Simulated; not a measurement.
# ThSb2 (UAs2 type): from the first guess to the electronic structure, part 2 of 3

Task: find the zero-pressure cell of ThSb2 (UAs2 type) and describe its electrons.

DFT PBE, scalar-relativistic, plane waves, PAW.

## 4. Stepping to 30.616 Å³/atom, shape and atoms relaxed (PBE, 4×4×2 mesh)

Input file input.yaml:

```yaml
crystal:
  lattice:
    - [4.4206904064, 0.0, 0.0]
    - [0.0, 4.4206904064, 0.0]
    - [0.0, 0.0, 9.3998980353]
  atoms:
    - { symbol: Th, position: [0.5, 0.0, 0.2774998257] }
    - { symbol: Th, position: [0.0, 0.5, 0.7225001743] }
    - { symbol: Sb, position: [0.5, 0.0, 0.630727865] }
    - { symbol: Sb, position: [0.0, 0.5, 0.369272135] }
    - { symbol: Sb, position: [0.0, 0.0, 0.0] }
    - { symbol: Sb, position: [0.5, 0.5, 0.0] }
basis:
  ecutwfc: 420
  ecutrho_ratio: 4
kpoints:
  mp_grid: { grid: [4, 4, 2] }
hamiltonian:
  xc: pbe
scf:
  occupations: { method: gaussian, width: 0.05 }
output:
  forces: true
  stress: true
  eigenvalues: true
relax:
  f_tol: 0.01
  max_steps: 40
  cell: { stress_tol: 0.1, fix: [volume] }
```

Launch:

```
dft run input.yaml --threads 4 --pin off --max-ram 8192MiB --backend cpu --events-out ev --progress --plain --runs-dir out
```

The log of the run:

```text
Warning: RAYON_NUM_THREADS=4 ignored (pool sized by the plan → 4); use --threads N
Engine: dft, aarch64-unknown-linux-gnu
Pseudopotentials: kind: paw
Pseudopotential: Th, paw, valence charge 12, recommended cutoff 420 eV (normal), Th.paw
Pseudopotential: Sb, paw, valence charge 15, recommended cutoff 420 eV (normal), Sb.paw
Functional definition: PBE
  parameter kappa = 0.804
  parameter beta = 0.06672455060314922
  exchange = pbe_x(kappa = kappa, mu = beta*pi^2/3)
  correlation = pbe_c(beta = beta)
Crystal: 6 atoms, lattice volume = 183.698 Å³
Basis set: ecut = 420 eV, 3623 PW (Γ), exchange–correlation on 60×60×128 points (8 copies of the dense FFT grid, shifted against one another)
Bands: 51, of which v1, the nominal top of the filled ones, is band 42 counted from 1 (41 counted from 0)
Symmetry: 16 space group operations
Space group: P4/nmm (ITA 129), of the structure as read, at distance tolerance 5.7e-5 Å
k-points: 12 of 32
Non-local potential: Th, projectors of the file, l = 0: 3, l = 1: 2, l = 2: 2, l = 3: 3
Non-local potential: Sb, projectors of the file, l = 0: 2, l = 1: 2, l = 2: 2, l = 3: 2
PAW form: soft (Blöchl's): semilocal exchange-correlation on the pseudo side does not see the compensation charge
PAW one-centre angular grid: Th, 590 points (default); XC on 64 Gauss nodes
PAW one-centre angular grid: Sb, 590 points (default); XC on 64 Gauss nodes
Initial density: superposition of atomic densities (neutral atoms: chi_scale 0, normalization atom), corrected by the library's trained network
Initial wavefunctions: pseudopotential atomic-orbital guess
Functional: x = pbe(κ = 0.804, μ = 0.2195149727645171), c = pbe(β = 0.06672455060314922)
SCF iter   1: F=—  HF=-52409.969583 eV  |F-HF|=—  |Δ(HF+E_count)|=         —  Δρ=5.53e-3  dr2=2.02e-2  ethr=1.77e-3  ⟨swp⟩=6.6  Hψ=2339  notcnv=0  defer=1
preconditioner: auto → Kerker (q_TF=auto, 2.395 Å⁻¹)  [metal: Δε(μ)=0.032 eV  Ē_g=5.547 eV  σ=0.050 eV  W_gap=0.34  n_scr=38 (ndim 8)  ℏωp=14.5 eV  f_vac=0.000  D(μ)=3.79/eV (n_scr^D=16)]
SCF iter   2: F=—  HF=-52409.978521 eV  |F-HF|=—  |Δ(HF+E_count)|=   8.94e-3  Δρ=3.26e-3  dr2=6.96e-3  ethr=2.40e-5  ⟨swp⟩=2.8  Hψ=1234  notcnv=0  defer=5
SCF iter   3: F=—  HF=-52409.985874 eV  |F-HF|=—  |Δ(HF+E_count)|=   7.35e-3  Δρ=6.51e-4  dr2=6.32e-4  ethr=8.29e-6  ⟨swp⟩=2.3  Hψ=927  notcnv=0  defer=5
SCF iter   4: F=—  HF=-52409.985801 eV  |F-HF|=—  |Δ(HF+E_count)|=   7.36e-5  Δρ=2.41e-4  dr2=1.05e-4  ethr=7.53e-7  ⟨swp⟩=2.0  Hψ=1051  notcnv=0  defer=5
SCF iter   5: F=—  HF=-52409.985800 eV  |F-HF|=—  |Δ(HF+E_count)|=   1.22e-6  Δρ=4.73e-5  dr2=5.89e-6  ethr=1.24e-7  ⟨swp⟩=2.0  Hψ=1057  notcnv=0  defer=5
SCF iter   6: F=—  HF=-52409.985764 eV  |F-HF|=—  |Δ(HF+E_count)|=   3.55e-5  Δρ=1.50e-5  dr2=5.42e-7  ethr=7.01e-9  ⟨swp⟩=2.0  Hψ=800  notcnv=0  defer=5
SCF iter   7: F=-52409.985764 eV  HF=-52409.985764 eV  |F-HF|=2.44e-8  |Δ(HF+E_count)|=   2.78e-8  Δρ=4.60e-6  dr2=5.77e-8  ethr=1.19e-10  ⟨swp⟩=12.2  Hψ=3126  notcnv=0
SCF 1 converged in 7 iterations: F = -52409.985764 eV  dr2 = 5.77e-8
relax step   1: F+E_penalty+E_count = -52409.98576403 eV  Δ(F+E_penalty+E_count) = +0.000e0 eV  max|allowed force component| = 9.993e-3 eV/Å  Δτ_max = 0.0000 Å  P = -1.835 GPa  Ω = 183.698 Å³  fix = [volume]  reactions: volume -1.835 GPa  (7 SCF iters, dr2 threshold 1.00e-7 eV, accepted)
[... 11 lines left out ...]
relax step   2: F+E_penalty+E_count = -52409.98629575 eV  Δ(F+E_penalty+E_count) = -5.317e-4 eV  max|allowed force component| = 1.592e-2 eV/Å  Δτ_max = 0.0056 Å  P = -1.878 GPa  Ω = 183.698 Å³  energy of the carried Pulay correction = -2.465e-6 eV  fix = [volume]  reactions: volume -1.878 GPa  (5 SCF iters, dr2 threshold 1.18e-7 eV, accepted)
[... 8 lines left out ...]
relax step   3: F+E_penalty+E_count = -52409.98638093 eV  Δ(F+E_penalty+E_count) = -8.519e-5 eV  max|allowed force component| = 2.834e-3 eV/Å  Δτ_max = 0.0026 Å  P = -1.872 GPa  Ω = 183.698 Å³  energy of the carried Pulay correction = -2.287e-6 eV  fix = [volume]  reactions: volume -1.872 GPa  (5 SCF iters, dr2 threshold 1.58e-8 eV, accepted)
[... 9 lines left out ...]
relax step   4: F+E_penalty+E_count = -52409.98636628 eV  Δ(F+E_penalty+E_count) = +1.465e-5 eV  max|allowed force component| = 2.808e-3 eV/Å  Δτ_max = 0.0000 Å  P = -1.871 GPa  Ω = 183.698 Å³  fix = [volume]  reactions: volume -1.871 GPa  stress off target by 8.98e-3 GPa on what of the cell is left free  SCF on the basis re-selected at this cell (its energy is not comparable with the rows above)  (4 SCF iters)
basis re-selected at this cell: Δ(F+E_penalty+E_count) = +1.465e-5 eV, ΔP = +0.000 GPa vs the last step (what re-selecting the basis moved, of the pressure what is left beyond the Pulay correction that the steps carried, after the strain that the cell walked since its last selection, with what the two solves' SCF thresholds leave and, on support functions, any second-order correction that the steps lacked; it is no measure of the basis error at this ecutwfc). This SCF's stress stands 8.98e-3 GPa from its target on what of the cell is left free (relax.cell.stress_tol is 1.00e-1 GPa) and its largest allowed force component is 2.81e-3 eV/Å (relax.f_tol is 1.00e-2 eV/Å): within both
SCF converged after 4 iterations
Free energy (F): -52409.986366 eV
Harris-Foulkes:  -52409.986366 eV  (|F-HF|=1.53e-10)
Internal energy: -52409.982078 eV  (E = F + TS)
E sigma→0 (E₀):  -52409.984222 eV
Entropy (-TS):   -0.004288 eV (-0.715 meV/atom)
Fermi energy:    11.869631 eV
--- Per-component energies (eV) ---
  E_band       = -628.444746
  E_kinetic    = 1275.992983
  E_local      = -7081.422891  (includes V_loc(G=0)·N_el)
  E_nonlocal   = 1769.304802
  E_hartree    = 3112.816671
  E_xc         = -1330.214795
  E_vxc        = -738.758856  (∫ρ·V_xc dr)
  E_paw        = -42403.409176  (= ΣΔE_a)
  E_vpaw       = -2079.195263  (= ΣTr[D̂ρ^β])
  E_aug_tail   = -0.000007  (compensation charges beyond the density's cutoff)
  E_ewald      = -7753.049665
  E_smearing   = -0.004288  (= −TS)
  E_closure    = 0.000000  (closes the sum)
  Σ components = -52409.986366   (vs F -52409.986366, Δ=0.00e0)
--- Forces (eV/Å), atoms counted from 1 ---
  atom   1  Th     0.00000000     0.00000000     0.00246506
  atom   2  Th     0.00000000     0.00000000    -0.00246506
  atom   3  Sb     0.00000000     0.00000000     0.00280841
  atom   4  Sb     0.00000000     0.00000000    -0.00280841
  atom   5  Sb     0.00000000     0.00000000     0.00000000
  atom   6  Sb     0.00000000     0.00000000    -0.00000000
  max |Σ_I F_I| component: 0.00e0 eV/Å
--- Stress (GPa, compression-positive) ---
       -1.875917       0.000000       0.000000
        0.000000      -1.875917       0.000000
        0.000000       0.000000      -1.862443
  P = ⅓ Tr σ = -1.8714 GPa (-18.714 kbar)
--- Band table (eV; the first three rows and the last of 12) ---
  k-point 0: bands = ["-27.9914", "-27.9905", "-17.3071", "-17.2391", "-17.1462", "-17.1004", "-17.1004", "-17.0808", "-17.0798", "-17.0574", "-17.0574", "-16.9971", "-16.1081", "-16.1032", "-16.0943", "-16.0903", "-16.0903", "-16.0886", "-16.0835", "-16.0835", "-16.0673", "-16.0639", "-6.0669", "-5.9215", "-5.8233", "-5.8233", "-5.8045", "-5.8045", "0.4355", "2.7495", "3.2602", "5.3574", "8.0972", "8.5138", "8.5138", "9.0799", "10.2476", "10.6815", "10.6815", "11.5715", "11.7725", "11.7725", "12.3066", "13.1476", "13.2671", "13.2671", "13.3445", "13.4832", "13.5691", "13.5691", "13.6611"]
[... 3 lines left out ...]
--- Relaxed structure (3 steps of the walk, 3 accepted, 1 SCFs on fresh bases) ---
  F+E_penalty+E_count = -52409.98636628 eV   max|allowed force component| = 2.808e-3 eV/Å   (the final SCF, on the basis selected at the relaxed cell)
  cell:  # Å, volume = 183.6975 Å³
    - [4.427807684328204, 0.0, 0.0]
    - [0.0, 4.427807684328204, 0.0]
    - [0.0, 0.0, 9.369703445767618]
  atoms:
    - { symbol: Th, position: [0.5, 1.418172870760012e-38, 0.2776134474423541] }
    - { symbol: Th, position: [-6.239960631344052e-37, 0.5, 0.722386552557646] }
    - { symbol: Sb, position: [0.5, 1.418172870760012e-38, 0.631545555500442] }
    - { symbol: Sb, position: [-1.3047190410992112e-36, 0.5, 0.36845444449955805] }
    - { symbol: Sb, position: [5.5025107385488476e-36, 9.927210095320086e-38, -7.689460519776828e-21] }
    - { symbol: Sb, position: [0.5, 0.5, -7.689460519776807e-21] }
```

Wall time 9.2 s (4 threads of Arm Neoverse V1, shared host); peak memory 0.61 GiB.

The steps of the relaxation:

```tsv
step	energy from step 1 (meV/atom)	largest force component (eV/Å)	pressure (GPa)	volume (Å³/atom)
1	0.0	0.010	-1.83	30.616
2	-0.1	0.016	-1.88	30.616
3	-0.1	0.003	-1.87	30.616
4	-0.1	0.003	-1.87	30.616
```

Step 1 is the start. Step 4 repeats the geometry before it on a plane-wave basis chosen anew for the final cell, which leaves the energy as it was.

In short: volume 30.616 Å³/atom, pressure -1.87 GPa, a metal on this mesh.

## 5. Stepping to 29.794 Å³/atom, shape and atoms relaxed (PBE, 4×4×2 mesh)

Input file input.yaml:

```yaml
crystal:
  lattice:
    - [4.3878063224, 0.0, 0.0]
    - [0.0, 4.3878063224, 0.0]
    - [0.0, 0.0, 9.2850563867]
  atoms:
    - { symbol: Th, position: [0.5, 0.0, 0.2776134474] }
    - { symbol: Th, position: [0.0, 0.5, 0.7223865526] }
    - { symbol: Sb, position: [0.5, 0.0, 0.6315455555] }
    - { symbol: Sb, position: [0.0, 0.5, 0.3684544445] }
    - { symbol: Sb, position: [0.0, 0.0, 0.0] }
    - { symbol: Sb, position: [0.5, 0.5, 0.0] }
basis:
  ecutwfc: 420
  ecutrho_ratio: 4
kpoints:
  mp_grid: { grid: [4, 4, 2] }
hamiltonian:
  xc: pbe
scf:
  occupations: { method: gaussian, width: 0.05 }
output:
  forces: true
  stress: true
  eigenvalues: true
relax:
  f_tol: 0.01
  max_steps: 40
  cell: { stress_tol: 0.1, fix: [volume] }
```

Launch:

```
dft run input.yaml --threads 4 --pin off --max-ram 8192MiB --backend cpu --events-out ev --progress --plain --runs-dir out
```

The log of the run, shortened:

```text
Warning: RAYON_NUM_THREADS=4 ignored (pool sized by the plan → 4); use --threads N
[...]
Pseudopotentials: kind: paw
Pseudopotential: Th, paw, valence charge 12, recommended cutoff 420 eV (normal), Th.paw
Pseudopotential: Sb, paw, valence charge 15, recommended cutoff 420 eV (normal), Sb.paw
Functional definition: PBE
[...]
Crystal: 6 atoms, lattice volume = 178.764 Å³
[...]
    - [-5.059861543667496e-33, -1.274730466092436e-33, 9.256350735756222]
  atoms:
    - { symbol: Th, position: [0.5, -6.401029647152864e-36, 0.2776065957969595] }
    - { symbol: Th, position: [-2.2757946477645276e-34, 0.5, 0.7223934042030403] }
    - { symbol: Sb, position: [0.5, -3.6577312269444916e-35, 0.631983578576272] }
    - { symbol: Sb, position: [6.098123779921527e-34, 0.5, 0.3680164214237278] }
    - { symbol: Sb, position: [-3.475987706605691e-34, 5.669483401763968e-35, 3.892283569537988e-21] }
    - { symbol: Sb, position: [0.5, 0.5, 3.892283569537407e-21] }
```

It took 9 s on 4 threads of Arm Neoverse V1, shared host; peak memory 0.6 GiB.

How the relaxation went:

```tsv
step	energy from step 1 (meV/atom)	largest force component (eV/Å)	pressure (GPa)	volume (Å³/atom)
1	0.0	0.009	0.05	29.794
2	-0.1	0.014	0.00	29.794
3	-0.1	0.003	0.00	29.794
4	-0.1	0.003	0.01	29.794
```

Step 1 is the start. Step 4 repeats the geometry before it on a plane-wave basis chosen anew for the final cell, which leaves the energy as it was. The run keeps the 16 symmetry operations that it found, so it can't reach a distortion that breaks them.

Read off: volume 29.794 Å³/atom, pressure 0.01 GPa, no gap.

## 6. The same volume on a finer mesh, shape and atoms relaxed

Input file input.yaml:

```yaml
crystal:
  lattice:
    - [4.394604754, 0.0, 0.0]
    - [0.0, 4.394604754, 0.0]
    - [0.0, 0.0, 9.2563507358]
  atoms:
    - { symbol: Th, position: [0.5, 0.0, 0.2776065958] }
    - { symbol: Th, position: [0.0, 0.5, 0.7223934042] }
    - { symbol: Sb, position: [0.5, 0.0, 0.6319835786] }
    - { symbol: Sb, position: [0.0, 0.5, 0.3680164214] }
    - { symbol: Sb, position: [0.0, 0.0, 0.0] }
    - { symbol: Sb, position: [0.5, 0.5, 0.0] }
basis:
  ecutwfc: 420
  ecutrho_ratio: 4
kpoints:
  mp_grid: { grid: [6, 6, 4] }
hamiltonian:
  xc: pbe
scf:
  occupations: { method: gaussian, width: 0.05 }
output:
  forces: true
  stress: true
  eigenvalues: true
relax:
  f_tol: 0.01
  max_steps: 40
  cell: { stress_tol: 0.1, fix: [volume] }
```

Launch:

```
dft run input.yaml --threads 4 --pin off --max-ram 8192MiB --backend cpu --events-out ev --progress --plain --runs-dir out
```

The log of the run, shortened:

```text
Warning: RAYON_NUM_THREADS=4 ignored (pool sized by the plan → 4); use --threads N
[...]
Pseudopotentials: kind: paw
Pseudopotential: Th, paw, valence charge 12, recommended cutoff 420 eV (normal), Th.paw
Pseudopotential: Sb, paw, valence charge 15, recommended cutoff 420 eV (normal), Sb.paw
Functional definition: PBE
[...]
Crystal: 6 atoms, lattice volume = 178.764 Å³
[...]
    - [0.0, 0.0, 9.145576030900841]
  atoms:
    - { symbol: Th, position: [0.5, -9.700818202369253e-37, 0.2769686881952336] }
    - { symbol: Th, position: [6.205670467692091e-36, 0.5, 0.7230313118047664] }
    - { symbol: Sb, position: [0.5, 5.706363648452415e-38, 0.6355334245669354] }
    - { symbol: Sb, position: [6.376861377145666e-36, 0.5, 0.36446657543306465] }
    - { symbol: Sb, position: [-1.2111756843840428e-35, -9.700818202369245e-37, 1.2483947503880642e-34] }
    - { symbol: Sb, position: [0.5, 0.5, 4.161315834626881e-35] }
```

Run time: 23 s. Hardware: 4 threads of Arm Neoverse V1, shared host; peak memory 0.69 GiB.

Step by step:

```tsv
step	energy from step 1 (meV/atom)	largest force component (eV/Å)	pressure (GPa)	volume (Å³/atom)
1	0.0	0.066	0.21	29.794
2	-0.8	0.032	0.14	29.794
3	-1.0	0.005	0.10	29.794
4	-1.0	0.005	0.10	29.794
```

Step 1 is the start. Step 4 repeats the geometry before it on a plane-wave basis chosen anew for the final cell, which leaves the energy as it was.

Result: volume 29.794 Å³/atom, pressure 0.10 GPa, metallic.

## 7. Volume 29.913 Å³/atom, shape and atoms relaxed

Input file input.yaml:

```yaml
crystal:
  lattice:
    - [4.4270262213, 0.0, 0.0]
    - [0.0, 4.4270262213, 0.0]
    - [0.0, 0.0, 9.1577539095]
  atoms:
    - { symbol: Th, position: [0.5, 0.0, 0.2769686882] }
    - { symbol: Th, position: [0.0, 0.5, 0.7230313118] }
    - { symbol: Sb, position: [0.5, 0.0, 0.6355334246] }
    - { symbol: Sb, position: [0.0, 0.5, 0.3644665754] }
    - { symbol: Sb, position: [0.0, 0.0, 0.0] }
    - { symbol: Sb, position: [0.5, 0.5, 0.0] }
basis:
  ecutwfc: 420
  ecutrho_ratio: 4
kpoints:
  mp_grid: { grid: [6, 6, 4] }
hamiltonian:
  xc: pbe
scf:
  occupations: { method: gaussian, width: 0.05 }
output:
  forces: true
  stress: true
  eigenvalues: true
relax:
  f_tol: 0.01
  max_steps: 40
  cell: { stress_tol: 0.1, fix: [volume] }
```

Launch:

```
dft run input.yaml --threads 4 --pin off --max-ram 8192MiB --backend cpu --events-out ev --progress --plain --runs-dir out
```

The log of the run, shortened:

```text
Warning: RAYON_NUM_THREADS=4 ignored (pool sized by the plan → 4); use --threads N
[...]
Pseudopotentials: kind: paw
Pseudopotential: Th, paw, valence charge 12, recommended cutoff 420 eV (normal), Th.paw
Pseudopotential: Sb, paw, valence charge 15, recommended cutoff 420 eV (normal), Sb.paw
Functional definition: PBE
[...]
Crystal: 6 atoms, lattice volume = 179.479 Å³
[...]
  cell:  # Å, volume = 179.4788 Å³
    - [4.4270262213, 0.0, 0.0]
    - [0.0, 4.4270262213, 0.0]
    - [0.0, 0.0, 9.1577539095]
  atoms:
    - { symbol: Th, position: [0.49999999999999994, 0.0, 0.2769686881999999] }
    - { symbol: Th, position: [0.0, 0.49999999999999994, 0.7230313117999999] }
    - { symbol: Sb, position: [0.49999999999999994, 0.0, 0.6355334246] }
    - { symbol: Sb, position: [0.0, 0.49999999999999994, 0.36446657539999994] }
    - { symbol: Sb, position: [0.0, 0.0, 0.0] }
    - { symbol: Sb, position: [0.49999999999999994, 0.49999999999999994, 0.0] }
```

It took 11 s on 4 threads of Arm Neoverse V1, shared host; peak memory 0.68 GiB.

How the relaxation went:

```tsv
step	energy from step 1 (meV/atom)	largest force component (eV/Å)	pressure (GPa)	volume (Å³/atom)
1	0.0	0.008	-0.19	29.913
2	0.0	0.008	-0.19	29.913
```

Step 1 is the start. Step 2 repeats the geometry before it on a plane-wave basis chosen anew for the final cell, which leaves the energy as it was.

In short: volume 29.913 Å³/atom, pressure -0.19 GPa, a metal on this mesh.

## 8. Volume 29.835 Å³/atom, shape and atoms relaxed

input.yaml, as its differences from that of step 7:

```diff
@@ -2,5 +2,5 @@
   lattice:
-    - [4.4270262213, 0.0, 0.0]
-    - [0.0, 4.4270262213, 0.0]
-    - [0.0, 0.0, 9.1577539095]
+    - [4.423158482, 0.0, 0.0]
+    - [0.0, 4.423158482, 0.0]
+    - [0.0, 0.0, 9.1497530975]
   atoms:
```

Launch:

```
dft run input.yaml --threads 4 --pin off --max-ram 8192MiB --backend cpu --events-out ev --progress --plain --runs-dir out
```

The log of the run, shortened:

```text
Warning: RAYON_NUM_THREADS=4 ignored (pool sized by the plan → 4); use --threads N
[...]
Pseudopotentials: kind: paw
Pseudopotential: Th, paw, valence charge 12, recommended cutoff 420 eV (normal), Th.paw
Pseudopotential: Sb, paw, valence charge 15, recommended cutoff 420 eV (normal), Sb.paw
Functional definition: PBE
[...]
Crystal: 6 atoms, lattice volume = 179.009 Å³
[...]
  cell:  # Å, volume = 179.0088 Å³
    - [4.423158482, 0.0, 0.0]
    - [0.0, 4.423158482, 0.0]
    - [0.0, 0.0, 9.1497530975]
  atoms:
    - { symbol: Th, position: [0.5, 0.0, 0.2769686882] }
    - { symbol: Th, position: [0.0, 0.5, 0.7230313118] }
    - { symbol: Sb, position: [0.5, 0.0, 0.6355334246] }
    - { symbol: Sb, position: [0.0, 0.5, 0.3644665754] }
    - { symbol: Sb, position: [0.0, 0.0, 0.0] }
    - { symbol: Sb, position: [0.5, 0.5, 0.0] }
```

Wall time 11 s (4 threads of Arm Neoverse V1, shared host); peak memory 0.68 GiB.

The steps of the relaxation:

```tsv
step	energy from step 1 (meV/atom)	largest force component (eV/Å)	pressure (GPa)	volume (Å³/atom)
1	0.0	0.006	0.00	29.835
2	0.0	0.006	0.00	29.835
```

Step 1 is the start. Step 2 repeats the geometry before it on a plane-wave basis chosen anew for the final cell, which leaves the energy as it was.

Read off: volume 29.835 Å³/atom, pressure 0.00 GPa, metallic.

## 9. Pressure against volume so far

```tsv
step	level	mesh	relaxed	volume (Å³/atom)	pressure (GPa)
2	PBE	4×4×2	nothing	31.283	6.25
3	PBE	4×4×2	shape, atoms	31.283	-3.20
4	PBE	4×4×2	shape, atoms	30.616	-1.87
5	PBE	4×4×2	shape, atoms	29.794	0.01
6	PBE	6×6×4	shape, atoms	29.794	0.10
7	PBE	6×6×4	shape, atoms	29.913	-0.19
8	PBE	6×6×4	shape, atoms	29.835	0.00
```

How the cell compares, before and after:

| cell as typed | before | after | change |
| --- | --- | --- | --- |
| a (Å) | 4.740 | 4.423 | -6.7 % |
| b (Å) | 4.740 | 4.423 | -6.7 % |
| c (Å) | 8.356 | 9.150 | +9.5 % |
| volume (Å³/atom) | 31.283 | 29.835 | -4.6 % |
| shortest distance (Å) | 2.928 | 3.128 | +6.8 % |
| space group | P4/nmm | P4/nmm | same |

[end of part 2 of 3]
